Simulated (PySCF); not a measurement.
# At²⁺ (quartet): the SCF solver's settings

Aim: find out which solver settings change the answer for At²⁺ (quartet).

Method: each script names its method and basis; program: PySCF 2.14.0.

3 further runs of the same task are left out: 1 for a known fault of the program, 2 that didn't finish.

**1. The atom**

At²⁺ (quartet): 1 atom, charge 2, spin multiplicity 4.

**2. Base script**

Input file input.py:

```python
from pyscf import gto, scf, mp

mol = gto.M(
    atom='At 0 0 0',
    basis='x2c-svpall',
    charge=2,
    spin=3,
    symmetry=True,
    verbose=3,
)
mf = scf.UHF(mol)
mf = mf.sfx2c1e()
mf.kernel()
mp.MP2(mf, frozen=34).kernel()
mf.dip_moment()
print('orbital energies (hartree):', [e[max(0, n-3):n+3].round(4) for e, n in zip(mf.mo_energy, mol.nelec)])
```

Launch:

```
$ OMP_NUM_THREADS=1 python input.py
```

Its log is not repeated here.

Base result: E(SCF) = -22870.483774 Eh, E(MP2) − E(SCF) = -0.32134 Eh, ⟨S²⟩ = 3.753.

The quartet is typed in the script; nothing here shows that it is the ground state.

**3. Damping 0.8**

Run 1 changes damping: none → 0.8.

input.py: that of step 2 with these lines changed.

```diff
@@ -12,2 +12,4 @@
 mf = mf.sfx2c1e()
+mf.damp = 0.8
+mf.diis_start_cycle = 8
 mf.kernel()
```

Launch:

```
$ OMP_NUM_THREADS=1 python input.py
```

Output:

```text
converged SCF energy = -22870.4837738656  <S^2> = 3.7532218  2S+1 = 4.0016106
E(UMP2) = -22870.8051124255  E_corr = -0.321338559822917
E(SCS-UMP2) = -22870.7608251275  E_corr = -0.277051261849572
Dipole moment(X, Y, Z, Debye):  0.00000, -0.00000,  0.00000
orbital energies (hartree): [array([-1.0525, -1.0525, -1.0525, -0.1266, -0.1266, -0.1266]), array([-2.5014, -2.5014, -1.4271, -0.5955, -0.5955, -0.5955])]
```

Wall time 3.5 s (1 thread of Arm Neoverse V2, shared host).

Result: E(SCF) = -22870.483774 Eh (no change), E(MP2) − E(SCF) = -0.32134 Eh, ⟨S²⟩ = 3.753.

The script also starts DIIS later, which adds to the count of cycles.

**4. Point-group symmetry off**

Run 2 changes point-group symmetry: on → off.

input.py: that of step 2 with these lines changed.

```diff
@@ -7,3 +7,2 @@
     spin=3,
-    symmetry=True,
     verbose=3,
```

Launch:

```
$ OMP_NUM_THREADS=1 python input.py
```

Output:

```text
converged SCF energy = -22870.4837738656  <S^2> = 3.7532218  2S+1 = 4.0016106
E(UMP2) = -22870.8051124185  E_corr = -0.32133855291216
E(SCS-UMP2) = -22870.7608251234  E_corr = -0.277051257802816
Dipole moment(X, Y, Z, Debye):  0.00000, -0.00000, -0.00000
orbital energies (hartree): [array([-1.0525, -1.0525, -1.0525, -0.1266, -0.1266, -0.1266]), array([-2.5014, -2.5014, -1.4271, -0.5955, -0.5955, -0.5955])]
```

Run time: 3.5 s. Hardware: 1 thread of Arm Neoverse V2, shared host.

Result: E(SCF) = -22870.483774 Eh (no change), E(MP2) − E(SCF) = -0.32134 Eh, ⟨S²⟩ = 3.753.

**5. Convergence threshold 1e-05 hartree**

Run 3 changes convergence threshold: default → 1e-05 hartree.

input.py: that of step 2 with these lines changed.

```diff
@@ -12,2 +12,3 @@
 mf = mf.sfx2c1e()
+mf.conv_tol = 1e-05
 mf.kernel()
```

Launch:

```
$ OMP_NUM_THREADS=1 python input.py
```

Output:

```text
converged SCF energy = -22870.4837738444  <S^2> = 3.753229  2S+1 = 4.0016142
E(UMP2) = -22870.8051158793  E_corr = -0.321342034958047
E(SCS-UMP2) = -22870.7608274644  E_corr = -0.277053620066822
Dipole moment(X, Y, Z, Debye):  0.00000, -0.00000,  0.00000
orbital energies (hartree): [array([-1.0525, -1.0525, -1.0525, -0.1266, -0.1266, -0.1266]), array([-2.5014, -2.5014, -1.4272, -0.5956, -0.5956, -0.5956])]
```

Wall time 3.3 s (1 thread of Arm Neoverse V2, shared host).

This run: E(SCF) = -22870.483774 Eh (no change), E(MP2) − E(SCF) = -0.32134 Eh, ⟨S²⟩ = 3.753.

**6. Convergence threshold 1e-16 hartree**

Run 4 changes convergence threshold: default → 1e-16 hartree.

input.py: that of step 2 with these lines changed.

```diff
@@ -12,2 +12,3 @@
 mf = mf.sfx2c1e()
+mf.conv_tol = 1e-16
 mf.kernel()
```

Launch:

```
$ OMP_NUM_THREADS=1 python input.py
```

Output:

```text
converged SCF energy = -22870.4837738656  <S^2> = 3.7532218  2S+1 = 4.0016106
E(UMP2) = -22870.8051124181  E_corr = -0.32133855242138
E(SCS-UMP2) = -22870.7608251232  E_corr = -0.277051257510797
Dipole moment(X, Y, Z, Debye):  0.00000, -0.00000,  0.00000
orbital energies (hartree): [array([-1.0525, -1.0525, -1.0525, -0.1266, -0.1266, -0.1266]), array([-2.5014, -2.5014, -1.4271, -0.5955, -0.5955, -0.5955])]
```

Run time: 3.7 s. Hardware: 1 thread of Arm Neoverse V2, shared host.

This run: E(SCF) = -22870.483774 Eh (no change), E(MP2) − E(SCF) = -0.32134 Eh, ⟨S²⟩ = 3.753.

**7. All runs together**

| run | E(SCF) (hartree) | from base (eV) | gap, α spin (eV) | after the SCF |
| --- | --- | --- | --- | --- |
| base | -22870.483774 | 0 | 25.20 | MP2 correlation -8.744 eV, core frozen |
| damping 0.8 | -22870.483774 | 0.0000 | 25.20 | MP2 correlation -8.744 eV, core frozen |
| point-group symmetry off | -22870.483774 | 0.0000 | 25.20 | MP2 correlation -8.744 eV, core frozen |
| convergence threshold 1e-05 hartree | -22870.483774 | 0.0000 | 25.20 | MP2 correlation -8.744 eV, core frozen |
| convergence threshold 1e-16 hartree | -22870.483774 | 0.0000 | 25.20 | MP2 correlation -8.744 eV, core frozen |

Wall time on 1 thread of Arm Neoverse V2, shared host, start-up included: base 3.4 s; damping 0.8 3.5 s; point-group symmetry off 3.5 s; convergence threshold 1e-05 hartree 3.3 s; convergence threshold 1e-16 hartree 3.7 s.

**Reading.** The SCF energy stays the same, to the digits that matter, with damping 0.8 or point-group symmetry off or convergence threshold 1e-05 hartree or convergence threshold 1e-16 hartree.
